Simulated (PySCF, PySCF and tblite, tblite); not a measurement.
# C6H12O2Si: conformers and averaged spectra, part 4 of 4

PySCF and tblite. Atoms count from 0.

### 7 Shieldings, conformer 3: B3LYP/6-31G*

The job: settings as JSON, then the geometry in Å.

```
{"job": {"xc": "B3LYP", "basis": "6-31G*", "kind": "nmr", "pop": false}, "charge": 0, "multiplicity": 1}
C     -0.738696    -1.537783     0.866070
C     -1.053533    -0.125388     0.486604
C     -2.316618     0.414750     1.096173
C     -0.298439     0.616958    -0.334432
C     -0.754493     2.009002    -0.691206
Si     1.284340     0.047856    -1.174944
O      2.205186    -0.663517     0.041712
C      3.372872    -1.195902    -0.193322
O      3.908144    -1.267458    -1.258846
H      0.130999    -1.915011     0.338866
H     -0.552321    -1.603448     1.938351
H     -1.591450    -2.177940     0.638999
H     -2.739735    -0.291704     1.805242
H     -3.058555     0.613393     0.322175
H     -2.127301     1.355354     1.611741
H     -0.784896     2.645588     0.192877
H     -1.758919     1.986464    -1.113197
H     -0.092460     2.467497    -1.418533
H      2.064518     1.178937    -1.670773
H      1.070336    -0.951081    -2.221833
H      3.822103    -1.589622     0.737806
```

Output:

```text
coarse grid: 17752 points
cycle   1  E = -675.6800525132  dE =  1.213e+00  |g| = 1.053e+00  |ddm| = 4.217e+00
cycle   2  E = -675.2564404380  dE =  4.236e-01  |g| = 1.799e+00  |ddm| = 2.303e+00
cycle   3  E = -675.8849978025  dE = -6.286e-01  |g| = 3.461e-01  |ddm| = 1.611e+00
cycle   4  E = -675.9079109718  dE = -2.291e-02  |g| = 9.722e-02  |ddm| = 3.289e-01
cycle   5  E = -675.9094205605  dE = -1.510e-03  |g| = 3.342e-02  |ddm| = 8.089e-02
cycle   6  E = -675.9096711432  dE = -2.506e-04  |g| = 5.051e-03  |ddm| = 3.106e-02
cycle   7  E = -675.9096765733  dE = -5.430e-06  |g| = 1.977e-03  |ddm| = 6.959e-03
final grid: 166056 points
cycle   8  E = -675.8230358931  dE = -2.594e-05  |g| = 8.407e-03  |ddm| = 2.639e-02
cycle   9  E = -675.8230145415  dE =  2.135e-05  |g| = 1.282e-02  |ddm| = 2.061e-02
cycle  10  E = -675.8230529210  dE = -3.838e-05  |g| = 2.744e-03  |ddm| = 1.278e-02
cycle  11  E = -675.8230545196  dE = -1.599e-06  |g| = 3.052e-04  |ddm| = 2.298e-03
cycle  12  E = -675.8230545349  dE = -1.524e-08  |g| = 1.648e-04  |ddm| = 4.378e-04
cycle  13  E = -675.8230545406  dE = -5.743e-09  |g| = 5.696e-05  |ddm| = 1.747e-04
cycle  14  E = -675.8230545413  dE = -7.326e-10  |g| = 1.470e-05  |ddm| = 6.078e-05
converged SCF energy = -675.8230545413

GIAO shielding tensors (ppm)
atom      isotropic    diamagn.    paramagn.     s11        s22        s33       span
  0 C      163.686     254.205     -90.519    147.505    157.981    185.571     38.066
  1 C       43.906     245.753    -201.848    -66.526     36.831    161.412    227.939
  2 C      169.841     252.178     -82.337    161.668    162.749    185.104     23.436
  3 C       76.209     254.363    -178.155     -9.017     72.379    165.264    174.282
  4 C      172.418     250.116     -77.697    163.411    169.276    184.568     21.157
  5 Si     416.982     886.078    -469.096    371.495    435.491    443.961     72.466
  6 O      150.246     401.994    -251.747     16.754    208.385    225.600    208.845
  7 C       46.019     245.555    -199.535    -42.338     84.050     96.345    138.682
  8 O      -74.712     399.668    -474.380   -312.726   -190.249    278.840    591.565
  9 H       30.522      34.968      -4.446     25.362     31.248     34.957      9.594
 10 H       30.440      32.237      -1.797     27.355     29.146     34.818      7.463
 11 H       30.656      31.767      -1.110     26.972     29.841     35.156      8.184
 12 H       30.921      30.780       0.142     26.583     31.388     34.793      8.210
 13 H       30.675      30.817      -0.143     26.988     29.560     35.476      8.488
 14 H       30.723      31.415      -0.692     26.794     30.171     35.204      8.410
 15 H       30.750      31.416      -0.667     27.031     29.449     35.770      8.739
 16 H       30.962      31.220      -0.259     26.936     30.052     35.897      8.961
 17 H       30.846      31.587      -0.741     26.058     31.156     35.324      9.266
 18 H       27.117      32.627      -5.509     23.315     26.737     31.300      7.985
 19 H       26.740      32.929      -6.189     23.761     25.503     30.955      7.194
 20 H       24.439      25.221      -0.782     19.919     24.380     29.017      9.098
```

Run time: 23 s. Hardware: 1 thread of Arm Neoverse V2, shared host.

In short: HOMO -6.53 eV, LUMO -0.31 eV; dipole 3.35 D.

### 8 Shieldings, conformer 4: B3LYP/6-31G*

The job: settings as JSON, then the geometry in Å.

```
{"job": {"xc": "B3LYP", "basis": "6-31G*", "kind": "nmr", "pop": false}, "charge": 0, "multiplicity": 1}
C     -0.480568     1.845365     0.306881
C     -0.921454     0.444906     0.013983
C     -2.323628     0.130649     0.453359
C     -0.152887    -0.471999    -0.590632
C     -0.717206    -1.843683    -0.868170
Si     1.641562    -0.180687    -1.085044
O      2.524415     0.581961     0.134293
C      2.633632     0.104358     1.343412
O      2.165070    -0.920651     1.740316
H     -1.215272     2.551393    -0.080854
H     -0.415159     1.995574     1.385606
H      0.485365     2.071702    -0.134406
H     -2.963228    -0.055098    -0.410159
H     -2.746067     0.954604     1.022462
H     -2.341365    -0.765698     1.071645
H     -0.046868    -2.427638    -1.491544
H     -1.679337    -1.769854    -1.373705
H     -0.871319    -2.385574     0.064815
H      1.873857     0.823175    -2.119927
H      2.309655    -1.448288    -1.364823
H      3.231883     0.782428     1.982021
```

Output:

```text
coarse grid: 17752 points
cycle   1  E = -675.6808337406  dE =  1.201e+00  |g| = 1.052e+00  |ddm| = 4.216e+00
cycle   2  E = -675.2373965319  dE =  4.434e-01  |g| = 1.822e+00  |ddm| = 2.377e+00
cycle   3  E = -675.8837101361  dE = -6.463e-01  |g| = 3.620e-01  |ddm| = 1.700e+00
cycle   4  E = -675.9088513041  dE = -2.514e-02  |g| = 9.780e-02  |ddm| = 3.379e-01
cycle   5  E = -675.9103380691  dE = -1.487e-03  |g| = 3.381e-02  |ddm| = 8.000e-02
cycle   6  E = -675.9105933050  dE = -2.552e-04  |g| = 6.008e-03  |ddm| = 3.293e-02
cycle   7  E = -675.9106017813  dE = -8.476e-06  |g| = 1.755e-03  |ddm| = 8.416e-03
final grid: 166056 points
cycle   8  E = -675.8236405438  dE = -2.843e-05  |g| = 8.078e-03  |ddm| = 2.764e-02
cycle   9  E = -675.8236255037  dE =  1.504e-05  |g| = 1.158e-02  |ddm| = 1.984e-02
cycle  10  E = -675.8236566132  dE = -3.111e-05  |g| = 2.507e-03  |ddm| = 1.168e-02
cycle  11  E = -675.8236578666  dE = -1.253e-06  |g| = 3.354e-04  |ddm| = 2.085e-03
cycle  12  E = -675.8236578877  dE = -2.115e-08  |g| = 1.393e-04  |ddm| = 4.177e-04
cycle  13  E = -675.8236578914  dE = -3.707e-09  |g| = 4.921e-05  |ddm| = 1.419e-04
cycle  14  E = -675.8236578920  dE = -5.455e-10  |g| = 1.674e-05  |ddm| = 6.238e-05
converged SCF energy = -675.8236578920

GIAO shielding tensors (ppm)
atom      isotropic    diamagn.    paramagn.     s11        s22        s33       span
  0 C      163.942     255.105     -91.164    147.150    158.773    185.903     38.753
  1 C       45.502     247.269    -201.767    -63.824     38.825    161.505    225.330
  2 C      169.978     253.176     -83.198    161.340    163.174    185.422     24.082
  3 C       73.120     254.655    -181.535    -13.126     71.798    160.690    173.816
  4 C      172.609     251.077     -78.468    163.426    169.863    184.539     21.113
  5 Si     416.428     885.047    -468.618    380.955    429.827    438.504     57.549
  6 O      144.124     398.144    -254.020     15.054    190.466    226.852    211.798
  7 C       46.050     249.363    -203.313    -42.916     83.356     97.709    140.625
  8 O      -73.992     401.820    -475.811   -314.753   -189.048    281.826    596.580
  9 H       30.624      31.861      -1.237     26.703     29.865     35.305      8.602
 10 H       30.524      33.394      -2.870     27.879     29.113     34.579      6.701
 11 H       30.551      35.104      -4.553     25.801     31.552     34.299      8.497
 12 H       30.657      31.286      -0.629     26.945     29.451     35.577      8.632
 13 H       30.994      31.640      -0.646     26.648     31.421     34.912      8.264
 14 H       30.731      32.501      -1.769     26.819     30.254     35.121      8.302
 15 H       30.826      31.676      -0.850     26.277     30.922     35.278      9.001
 16 H       30.992      31.726      -0.735     26.775     30.526     35.675      8.900
 17 H       30.539      32.235      -1.696     27.352     28.619     35.646      8.293
 18 H       27.244      31.800      -4.557     24.334     25.503     31.895      7.561
 19 H       27.083      31.590      -4.506     23.698     26.173     31.379      7.681
 20 H       24.390      26.098      -1.707     20.326     23.530     29.316      8.990
```

Run time: 23 s. Hardware: 1 thread of Arm Neoverse V2, shared host.

This run: HOMO -6.46 eV, LUMO -0.29 eV; dipole 2.03 D.

### 9 Shieldings, conformer 5: B3LYP/6-31G*

The job: settings as JSON, then the geometry in Å.

```
{"job": {"xc": "B3LYP", "basis": "6-31G*", "kind": "nmr", "pop": false}, "charge": 0, "multiplicity": 1}
C     -0.631587     1.638955    -0.285391
C     -1.005506     0.226488     0.035063
C     -2.419352     0.051189     0.513434
C     -0.174398    -0.818422    -0.090694
C     -0.683391    -2.204851     0.217868
Si     1.612914    -0.704212    -0.676889
O      2.502237     0.236714     0.391516
C      2.925624     1.460106     0.253135
O      2.731591     2.178526    -0.682724
H     -1.351196     2.058519    -0.988785
H     -0.665258     2.248400     0.618999
H      0.359338     1.722285    -0.720856
H     -2.914503     1.012149     0.624175
H     -2.443040    -0.465831     1.472081
H     -2.989300    -0.552032    -0.193690
H     -1.562709    -2.431975    -0.384466
H     -0.972691    -2.287445     1.265500
H      0.071725    -2.956944     0.013039
H      1.757050    -0.207336    -2.041739
H      2.331481    -1.960848    -0.478210
H      3.512051     1.773510     1.138161
```

Output:

```text
coarse grid: 17752 points
cycle   1  E = -675.6790799246  dE =  1.206e+00  |g| = 1.052e+00  |ddm| = 4.220e+00
cycle   2  E = -675.2630839308  dE =  4.160e-01  |g| = 1.790e+00  |ddm| = 2.292e+00
cycle   3  E = -675.8828873155  dE = -6.198e-01  |g| = 3.473e-01  |ddm| = 1.613e+00
cycle   4  E = -675.9059983045  dE = -2.311e-02  |g| = 9.762e-02  |ddm| = 3.310e-01
cycle   5  E = -675.9075111371  dE = -1.513e-03  |g| = 3.343e-02  |ddm| = 8.129e-02
cycle   6  E = -675.9077623855  dE = -2.512e-04  |g| = 5.900e-03  |ddm| = 3.288e-02
cycle   7  E = -675.9077695246  dE = -7.139e-06  |g| = 2.786e-03  |ddm| = 8.416e-03
final grid: 166056 points
cycle   8  E = -675.8213156520  dE = -3.031e-05  |g| = 9.042e-03  |ddm| = 3.114e-02
cycle   9  E = -675.8212828947  dE =  3.276e-05  |g| = 1.474e-02  |ddm| = 2.256e-02
cycle  10  E = -675.8213356796  dE = -5.278e-05  |g| = 2.573e-03  |ddm| = 1.454e-02
cycle  11  E = -675.8213371976  dE = -1.518e-06  |g| = 3.334e-04  |ddm| = 2.395e-03
cycle  12  E = -675.8213372143  dE = -1.675e-08  |g| = 2.017e-04  |ddm| = 4.786e-04
cycle  13  E = -675.8213372228  dE = -8.498e-09  |g| = 5.857e-05  |ddm| = 2.019e-04
cycle  14  E = -675.8213372236  dE = -7.626e-10  |g| = 1.414e-05  |ddm| = 6.447e-05
converged SCF energy = -675.8213372236

GIAO shielding tensors (ppm)
atom      isotropic    diamagn.    paramagn.     s11        s22        s33       span
  0 C      162.772     255.789     -93.017    144.834    157.507    185.977     41.143
  1 C       43.107     246.909    -203.801    -66.709     32.841    163.189    229.898
  2 C      169.938     252.698     -82.761    161.432    163.183    185.198     23.766
  3 C       73.584     254.533    -180.948    -10.768     70.767    160.754    171.521
  4 C      171.926     250.201     -78.275    163.124    167.930    184.724     21.600
  5 Si     419.369     885.427    -466.058    372.160    437.424    448.523     76.363
  6 O      150.610     398.023    -247.412     16.578    191.535    243.717    227.139
  7 C       46.791     247.153    -200.362    -43.175     87.372     96.175    139.350
  8 O      -68.402     401.562    -469.964   -330.917   -167.255    292.966    623.883
  9 H       30.566      32.520      -1.954     26.673     30.041     34.984      8.311
 10 H       30.601      33.557      -2.956     27.448     29.759     34.596      7.148
 11 H       30.199      36.749      -6.550     24.832     29.618     36.146     11.314
 12 H       30.906      31.328      -0.422     26.494     31.467     34.757      8.263
 13 H       30.775      31.832      -1.056     26.844     30.127     35.355      8.512
 14 H       30.686      31.154      -0.468     27.010     29.576     35.473      8.463
 15 H       30.956      31.223      -0.267     26.959     30.059     35.849      8.890
 16 H       30.729      31.571      -0.842     27.132     29.339     35.717      8.586
 17 H       30.758      31.380      -0.622     26.059     31.042     35.173      9.115
 18 H       26.487      32.417      -5.930     23.928     24.975     30.557      6.630
 19 H       27.485      31.779      -4.294     23.616     26.790     32.049      8.433
 20 H       24.360      25.382      -1.022     20.062     23.838     29.180      9.118
```

Wall time 22 s (1 thread of Arm Neoverse V2, shared host).

This run: HOMO -6.54 eV, LUMO -0.33 eV; dipole 2.54 D.

### 10 Boltzmann average: properties at B3LYP/6-31G*

The job: settings as JSON, then the geometry in Å.

```
{"job": {"study": "conf", "smiles": "CC(C)=C(C)[SiH2]OC=O", "search": {"seed": 1443, "n_embed": 150, "ff_keep": 22, "window": 3.0, "nmax": 10, "temps": [250, 273.15, 298.15, 323.15, 373.15], "t_ref": 298.15, "order": 0.0005}, "level": {"nmr": {"xc": "B3LYP", "basis": "6-31G*"}}, "kind": "conf"}, "charge": 0, "multiplicity": 1}
C     -0.480568     1.845365     0.306881
C     -0.921454     0.444906     0.013983
C     -2.323628     0.130649     0.453359
C     -0.152887    -0.471999    -0.590632
C     -0.717206    -1.843683    -0.868170
Si     1.641562    -0.180687    -1.085044
O      2.524415     0.581961     0.134293
C      2.633632     0.104358     1.343412
O      2.165070    -0.920651     1.740316
H     -1.215272     2.551393    -0.080854
H     -0.415159     1.995574     1.385606
H      0.485365     2.071702    -0.134406
H     -2.963228    -0.055098    -0.410159
H     -2.746067     0.954604     1.022462
H     -2.341365    -0.765698     1.071645
H     -0.046868    -2.427638    -1.491544
H     -1.679337    -1.769854    -1.373705
H     -0.871319    -2.385574     0.064815
H      1.873857     0.823175    -2.119927
H      2.309655    -1.448288    -1.364823
H      3.231883     0.782428     1.982021
```

Output:

```text
conformer  sym    E(xTB)   E(DFT)   G(298.15 K)  weight  dipole/D
    1     C1      0.599    1.083    1.045   0.1180    2.467
    2     Cs      0.000    0.852    1.587   0.0473    3.281
    3     C1      1.268    1.168    1.016   0.1240    3.355
    4     C1      1.279    0.000    0.000   0.6889    2.028
    5     C1      1.102    1.805    2.046   0.0218    2.538

mean shielding (ppm) by class
class atoms           250 K   273.15 K   298.15 K   323.15 K   373.15 K
  0 C  0            163.959     163.96    163.959    163.958    163.954
  1 C  1             45.551     45.553     45.554     45.554     45.552
  2 C  2            169.964    169.961    169.959    169.957    169.953
  3 C  3             73.638     73.719     73.799      73.87     73.989
  4 C  4            172.875    172.915    172.952    172.986    173.041
  5 Si 5            417.394    417.547    417.699    417.837    418.072
  6 O  6            146.332    146.685    147.034    147.349    147.885
  7 C  7             45.982     45.973     45.965     45.958     45.947
  8 O  8            -73.818    -73.779    -73.735    -73.693    -73.612
  9 H  9,10,11       30.576     30.577     30.578     30.579     30.581
 10 H  12,13,14       30.79      30.79     30.789     30.788     30.787
 11 H  15,16,17      30.812     30.817     30.821     30.825     30.832
 12 H  18,19         27.108     27.099     27.091     27.083     27.069
 13 H  20            24.382     24.381      24.38     24.378     24.376
```

The search (ETKDG and KDG, MMFF94s, GFN2-xTB) embedded 150 structures, kept 8 distinct ones after the force field and 5 after xTB; 5 were carried on (window 3.0 kcal/mol at the search's own energies). Energies: B3LYP/6-31G* with D3(BJ).

Conformer by conformer (298 K):

| no. | group | mirror pair | ΔE xTB | ΔE DFT | ΔG | weight (%) | μ (D) | C4–C3–Si5–O6 (°) | C3–Si5–O6–C7 (°) | Si5–O6–C7–O8 (°) | A, B, C (GHz) |
| --- | --- | --- | --- | --- | --- | --- | --- | --- | --- | --- | --- |
| 1 | C1 | yes | 0.60 | 1.08 | 1.04 | 11.8 | 2.47 | 6 | -76 | 0 | 2.57, 0.78, 0.67 |
| 2 | Cs | no | 0.00 | 0.85 | 1.59 | 4.7 | 3.28 | 0 | 180 | 0 | 3.25, 0.67, 0.57 |
| 3 | C1 | yes | 1.27 | 1.17 | 1.02 | 12.4 | 3.35 | 135 | 179 | -1 | 2.71, 0.74, 0.62 |
| 4 | C1 | yes | 1.28 | 0.00 | 0.00 | 68.9 | 2.03 | -134 | 56 | 2 | 1.86, 0.96, 0.88 |
| 5 | C1 | yes | 1.10 | 1.80 | 2.05 | 2.2 | 2.54 | -119 | -105 | 2 | 2.13, 0.91, 0.69 |

Energies in kcal/mol. ΔG holds xTB vibrations and rotation, symmetry numbers and mirror pairs.

Weights (%) by temperature:

| no. | 250 K | 273 K | 298 K | 323 K | 373 K |
| --- | --- | --- | --- | --- | --- |
| 4 | 76.6 | 72.7 | 68.9 | 65.4 | 59.5 |
| 3 | 9.5 | 11.0 | 12.4 | 13.7 | 15.8 |
| 1 | 8.9 | 10.4 | 11.8 | 13.1 | 15.3 |
| 2 | 3.7 | 4.3 | 4.7 | 5.2 | 5.8 |
| 5 | 1.3 | 1.7 | 2.2 | 2.7 | 3.6 |

How the weights hang on the way they are made:

| scheme | 4 | 3 | 1 | 2 | 5 | mean μ (D) |
| --- | --- | --- | --- | --- | --- | --- |
| DFT free energy | 69 | 12 | 12 | 5 | 2 | 2.31 |
| DFT energy, symmetry counted | 68 | 9 | 11 | 8 | 3 | 2.32 |
| DFT energy alone | 63 | 9 | 10 | 15 | 3 | 2.39 |
| xTB energy, symmetry counted | 9 | 9 | 29 | 40 | 12 | 2.84 |
| xTB free energy | 11 | 14 | 37 | 28 | 10 | 2.78 |
| lowest conformer only | 100 | 0 | 0 | 0 | 0 | 2.03 |
| equal weights | 20 | 20 | 20 | 20 | 20 | 2.73 |
| conformers found from three starts alone | 85 | 15 | 0 | 0 | 0 | 2.23 |

Shifts against references run at the same level (1H TMS 32.51, 13C TMS 191.9, 17O H2O 323.1, 29Si TMS 412.6 ppm of shielding), by class of atoms, at 298 K:

| atoms | environment | no. 4 | no. 3 | no. 1 | average |
| --- | --- | --- | --- | --- | --- |
| C1 | fully substituted alkene carbon | 146.4 | 148.0 | 144.3 | 146.3 |
| C7 | carbonyl carbon | 145.9 | 145.9 | 146.5 | 145.9 |
| C3 | fully substituted alkene carbon | 118.8 | 115.7 | 117.1 | 118.1 |
| C0 | allylic methyl carbon | 28.0 | 28.2 | 27.5 | 27.9 |
| C2 | allylic methyl carbon | 21.9 | 22.1 | 21.9 | 21.9 |
| C4 | allylic methyl carbon | 19.3 | 19.5 | 17.1 | 19.0 |
| H20 | hydrogen on a carbonyl carbon | 8.12 | 8.07 | 8.25 | 8.13 |
| H18, H19 | hydrogen on a silicon bonded to C, O | 5.34 | 5.58 | 5.53 | 5.41 |
| H9, H10, H11 | hydrogen on an allylic methyl carbon | 1.94 | 1.97 | 1.82 | 1.93 |
| H12, H13, H14 | hydrogen on an allylic methyl carbon | 1.71 | 1.73 | 1.73 | 1.72 |
| H15, H16, H17 | hydrogen on an allylic methyl carbon | 1.72 | 1.65 | 1.50 | 1.68 |
| Si5 | silicon bonded to C, O, 2 H | -3.8 | -4.3 | -10.2 | -5.0 |
| O8 | carbonyl oxygen | 397.1 | 397.9 | 395.1 | 396.9 |
| O6 | oxygen bonded to C, Si | 179.0 | 172.9 | 167.7 | 176.1 |

Effective distances for nuclear Overhauser effects, ⟨r⁻⁶⟩^(−1/6) over all pairs of two classes (Å): H12···H15 2.88; H9···H12 3.06; H15···H18 3.35; H9···H18 3.47; H15···H20 4.92.

### 11 Outcome

What follows sums up all 4 parts.

| quantity | value |
| --- | --- |
| conformers | 5; the first in weight is no. 4 (C1), 69 % at 298 K |
| root-mean-square dipole | 2.37 D |
| averaged 13C shifts (B3LYP/6-31G*) | 146.3, 145.9, 118.1, 27.9, 21.9, 19.0 ppm |
| averaged 1H shifts (B3LYP/6-31G*) | 8.13, 5.41, 1.93, 1.72, 1.68 ppm |
| averaged 29Si shifts (B3LYP/6-31G*) | -5.0 ppm |

At 298 K conformer 4 holds 69 % of the ensemble (77 % at 250 K, 59 % at 373 K). xTB puts no. 2 lowest, DFT no. 4. Among conformers over 5 %, C1 differs by 3.7 ppm, while the average moves by 0.0 ppm from 250 to 373 K.
